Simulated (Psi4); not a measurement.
**SnH2Cl2 (SMILES [Cl][SnH2][Cl]) at OMP2/def2-SVPD (core potential, density fitting for correlation)**

What is the energy change on altering one bond length of SnH2Cl2 at OMP2/def2-SVPD (core potential, density fitting for correlation)? The job is set up through a Python script.

The calculation is run with Psi4 1.11.

## Step 1: The structure to begin with

The species is SnH2Cl2 (5 atoms), meant as a singlet with charge 0. SMILES: `[Cl][SnH2][Cl]`. The coordinates come from a PBE0-D4/def2-TZVP relaxation.

Bond lengths: Cl1–Sn2 2.316 Å, Sn2–Cl3 2.316 Å, Sn2–H4 1.695 Å, Sn2–H5 1.695 Å. Angles: Cl1–Sn2–Cl3 106.5°, Cl1–Sn2–H4 107.8°, Cl1–Sn2–H5 107.8°, Cl3–Sn2–H4 107.8°, Cl3–Sn2–H5 107.8°, H4–Sn2–H5 118.6°.

## Step 2: A single-point energy at OMP2/def2-SVPD (core potential, density fitting for correlation)

cl2h2sn.py

```python
import psi4

psi4.set_memory('2200 MB')
psi4.set_num_threads(1)
psi4.core.set_output_file('run.log', False)

molecule = psi4.geometry("""
0 1
Cl    -1.795300    -0.326200     1.206500
Sn     0.192400    -0.102900     0.038600
Cl    -0.250400     1.295500    -1.753900
H      0.602200    -1.626300    -0.582100
H      1.301000     0.686300     1.049400
symmetry c1
""")

options = {'puream': True, 'e_convergence': 1e-09, 'd_convergence': 1e-08, 'scf_type': 'pk', 'num_frozen_docc': 14}
psi4.set_options(options)

result, w = psi4.energy('omp2/def2-SVPD', return_wfn=True)
print(f'omp2/def2-SVPD energy: {result:.10f} Eh')
for k, v in sorted(psi4.core.scalar_variables().items()):
    print(f'{k:45s} {v:18.10f}')
```

Launch:

```
python cl2h2sn.py
```

run.log:

```text
[...]
    !!!  WARNING: ECP capability is in beta. Please check occupations closely.  !!!
[...]
  Running in c1 symmetry.
[...]
  Nuclear repulsion =  237.041522240699976
[...]
  Multiplicity = 1
[...]
  Nalpha       = 29
  Nbeta        = 29
[...]
    Number of basis functions: 102
[...]
   @RHF iter   1: -1133.27441549058494   -1.46400e+00   2.79541e-03 ADIIS/DIIS
[...]
   @RHF iter  10: -1133.31241868045504   -1.90994e-11   8.78609e-09 DIIS
[...]
    Orbital Energies [Eh]
    ---------------------
    Doubly Occupied:
       1A   -104.800657     2A   -104.800642     3A    -10.561240
       4A    -10.561238     5A     -8.035797     6A     -8.035789
       7A     -8.033332     8A     -8.033327     9A     -8.033286
      10A     -8.033283    11A     -5.938885    12A     -4.130905
      13A     -4.129030    14A     -4.125276    15A     -1.404063
      16A     -1.400205    17A     -1.394483    18A     -1.390849
      19A     -1.390614    20A     -1.088916    21A     -1.069663
      22A     -0.694422    23A     -0.528524    24A     -0.517577
      25A     -0.516852    26A     -0.469324    27A     -0.464846
      28A     -0.458474    29A     -0.447410
[...]
  @RHF Final Energy: -1133.31241868045504
   => Energetics <=
    Nuclear Repulsion Energy =            237.0415222406999760
    One-Electron Energy =               -2119.7300621846989088
    Two-Electron Energy =                 749.3761212635438369
    Total Energy =                      -1133.3124186804550391
[...]
 Multipole Moments:
 ------------------------------------------------------------------------------------
     Multipole            Electronic (a.u.)      Nuclear  (a.u.)        Total (a.u.)
 ------------------------------------------------------------------------------------
 L = 1.  Multiply by 2.5417464519 to convert [e a0] to [Debye]
 Dipole X            :         28.5400327          -27.5310149            1.0090178
 Dipole Y            :        -13.7983821           13.3106074           -0.4877748
 Dipole Z            :          7.3344976           -7.0751724            0.2593252
 Magnitude           :                                                    1.1503437
[...]
	Warning: cc_lambda option is changed to TRUE
	For this residual convergence, default PCG convergence is:     1.00e-07
[...]
	DF-MP2 Total Energy (a.u.)         : -1133.72006190655839
[...]
	DF-MP2 Total Energy (a.u.)         : -1133.72466932843690
[...]
	DF-OMP2 Total Energy (a.u.)        : -1133.72466932843986
[...]
```

On the terminal:

```text
omp2/def2-SVPD energy: -1133.7246693284 Eh
CURRENT CORRELATION ENERGY                         -0.4122506480
CURRENT ENERGY                                  -1133.7246693284
CURRENT REFERENCE ENERGY                        -1133.3124186805
DD SOLVATION ENERGY                                 0.0000000000
HF KINETIC ENERGY                                1002.5066635705
HF POTENTIAL ENERGY                             -2135.8190822510
HF TOTAL ENERGY                                 -1133.3124186805
HF VIRIAL RATIO                                     2.1304786889
MP2 CORRELATION ENERGY                             -0.4076432261
MP2 DOUBLES ENERGY                                 -0.4076432261
MP2 SINGLES ENERGY                                  0.0000000000
MP2 TOTAL ENERGY                                -1133.7200619066
NUCLEAR REPULSION ENERGY                          237.0415222407
OMP2 CORRELATION ENERGY                            -0.4122506480
OMP2 REFERENCE CORRECTION ENERGY                    0.0041483529
OMP2 TOTAL ENERGY                               -1133.7246693284
ONE-ELECTRON ENERGY                             -2119.7300621847
PCM POLARIZATION ENERGY                             0.0000000000
PE ENERGY                                           0.0000000000
SCF ITERATION ENERGY                            -1133.3124186805
SCF ITERATIONS                                     10.0000000000
SCF TOTAL ENERGY                                -1133.3124186805
SCS(N)-MP2 CORRELATION ENERGY                    1133.3124186805
SCS(N)-MP2 TOTAL ENERGY                             0.0000000000
SCS(N)-OMP2 CORRELATION ENERGY                   1133.3124186805
SCS(N)-OMP2 TOTAL ENERGY                            0.0000000000
SCS-MP2 CORRELATION ENERGY                       1133.3124186805
SCS-MP2 TOTAL ENERGY                                0.0000000000
SCS-OMP2 CORRELATION ENERGY                      1133.3124186805
SCS-OMP2 TOTAL ENERGY                               0.0000000000
SOS-MP2 CORRELATION ENERGY                       1133.3124186805
SOS-MP2 TOTAL ENERGY                                0.0000000000
SOS-OMP2 CORRELATION ENERGY                      1133.3124186805
SOS-OMP2 TOTAL ENERGY                               0.0000000000
TWO-ELECTRON ENERGY                               749.3761212635
```

It took 95 s on 1 thread of Intel Xeon Platinum 8259CL at 2.50GHz (Skylake/Cascade Lake), shared host; peak memory 0.39 GiB.

## Step 3: The distorted shape at the same level

cl2h2sn.xyz

```xyz
5
Cl2H2Sn
Cl    -1.662464    -0.745706     1.744232
Sn     0.325236    -0.522406     0.576332
Cl    -0.250400     1.295500    -1.753900
H      0.735036    -2.045806    -0.044368
H      1.433836     0.266794     1.587132
```

cl2h2sn.py

```python
import psi4

psi4.set_memory(2200000000)
psi4.set_num_threads(1)
psi4.core.set_output_file('cl2h2sn.out', False)

with open('cl2h2sn.xyz') as f:
    atoms = ''.join(f.readlines()[2:])
molecule = psi4.geometry('0 1\n' + atoms + 'symmetry c1')

psi4.set_options({
    'puream': True,
    'e_convergence': 1e-09,
    'd_convergence': 1e-08,
    'scf_type': 'pk',
    'num_frozen_docc': 14,
})

e_tot, wfn = psi4.energy("omp2/def2-SVPD", molecule=molecule, return_wfn=True)
print(f'total energy {e_tot:.8f} hartree = {e_tot * 27.211386:.5f} eV')
```

Launch:

```
python cl2h2sn.py
```

cl2h2sn.out:

```text
[...]
    !!!  WARNING: ECP capability is in beta. Please check occupations closely.  !!!
[...]
  Running in c1 symmetry.
[...]
  Nuclear repulsion =  210.901318039333006
[...]
  Multiplicity = 1
[...]
  Nalpha       = 29
  Nbeta        = 29
[...]
    Number of basis functions: 102
[...]
   @RHF iter   1: -1133.21918004065424   -1.61008e+00   2.68485e-03 ADIIS/DIIS
[...]
   @RHF iter  12: -1133.25869983830103   -2.50111e-12   3.93878e-09 DIIS
[...]
    Orbital Energies [Eh]
    ---------------------
    Doubly Occupied:
       1A   -104.828703     2A   -104.754547     3A    -10.588776
       4A    -10.510416     5A     -8.063314     6A     -8.060764
       7A     -8.060644     8A     -7.984621     9A     -7.982834
      10A     -7.982828    11A     -5.977138    12A     -4.168703
      13A     -4.166692    14A     -4.162699    15A     -1.438167
      16A     -1.434079    17A     -1.431044    18A     -1.427015
      19A     -1.426884    20A     -1.104042    21A     -0.997992
      22A     -0.712117    23A     -0.544585    24A     -0.530400
      25A     -0.500062    26A     -0.480515    27A     -0.418006
      28A     -0.409455    29A     -0.409400
[...]
  @RHF Final Energy: -1133.25869983830103
   => Energetics <=
    Nuclear Repulsion Energy =            210.9013180393330060
    One-Electron Energy =               -2067.2071551472690771
    Two-Electron Energy =                 723.0471372696350727
    Total Energy =                      -1133.2586998383007995
[...]
 Multipole Moments:
 ------------------------------------------------------------------------------------
     Multipole            Electronic (a.u.)      Nuclear  (a.u.)        Total (a.u.)
 ------------------------------------------------------------------------------------
 L = 1.  Multiply by 2.5417464519 to convert [e a0] to [Debye]
 Dipole X            :         30.3434289          -29.1447304            1.1986985
 Dipole Y            :        -19.8047684           18.4068413           -1.3979271
 Dipole Z            :         15.0757836          -13.6076369            1.4681467
 Magnitude           :                                                    2.3551079
[...]
	Warning: cc_lambda option is changed to TRUE
	For this residual convergence, default PCG convergence is:     1.00e-07
[...]
	DF-MP2 Total Energy (a.u.)         : -1133.66941300273038
[...]
	DF-MP2 Total Energy (a.u.)         : -1133.67531343961173
[...]
	DF-OMP2 Total Energy (a.u.)        : -1133.67531343956261
[...]
```

Standard output:

```text
total energy -1133.67531344 hartree = -30848.87655 eV
```

Run time: 1.9 min. Hardware: 1 thread of Intel Xeon Platinum 8259CL at 2.50GHz (Skylake/Cascade Lake), shared host; peak memory 0.39 GiB.

## Step 4: Results

At OMP2/def2-SVPD (core potential, density fitting for correlation), 14 core orbitals frozen:

| quantity | value |
| --- | --- |
| first shape: total energy | -1133.72467 Eh |
| first shape: HOMO energy (Hartree–Fock orbitals) | -12.17 eV |
| first shape: LUMO energy (Hartree–Fock orbitals) | 1.41 eV |
| first shape: HOMO–LUMO gap (Hartree–Fock orbitals) | 13.59 eV |
| first shape: correlation energy (14 core orbitals frozen) | -412.3 mEh |
| distorted shape: total energy | -1133.67531 Eh |
| distorted shape: HOMO energy (Hartree–Fock orbitals) | -11.14 eV |
| distorted shape: LUMO energy (Hartree–Fock orbitals) | -0.65 eV |
| distorted shape: HOMO–LUMO gap (Hartree–Fock orbitals) | 10.49 eV |
| distorted shape: correlation energy (14 core orbitals frozen) | -416.6 mEh |
| energy change with the Sn2–Cl3 bond stretched from 2.316 to 3.011 Å | 1.343 eV |

With the Sn2–Cl3 bond stretched from 2.316 to 3.011 Å the energy rises by 1.34 eV (31 kcal/mol). The first shape isn't relaxed at this level, so the change isn't measured from a minimum.
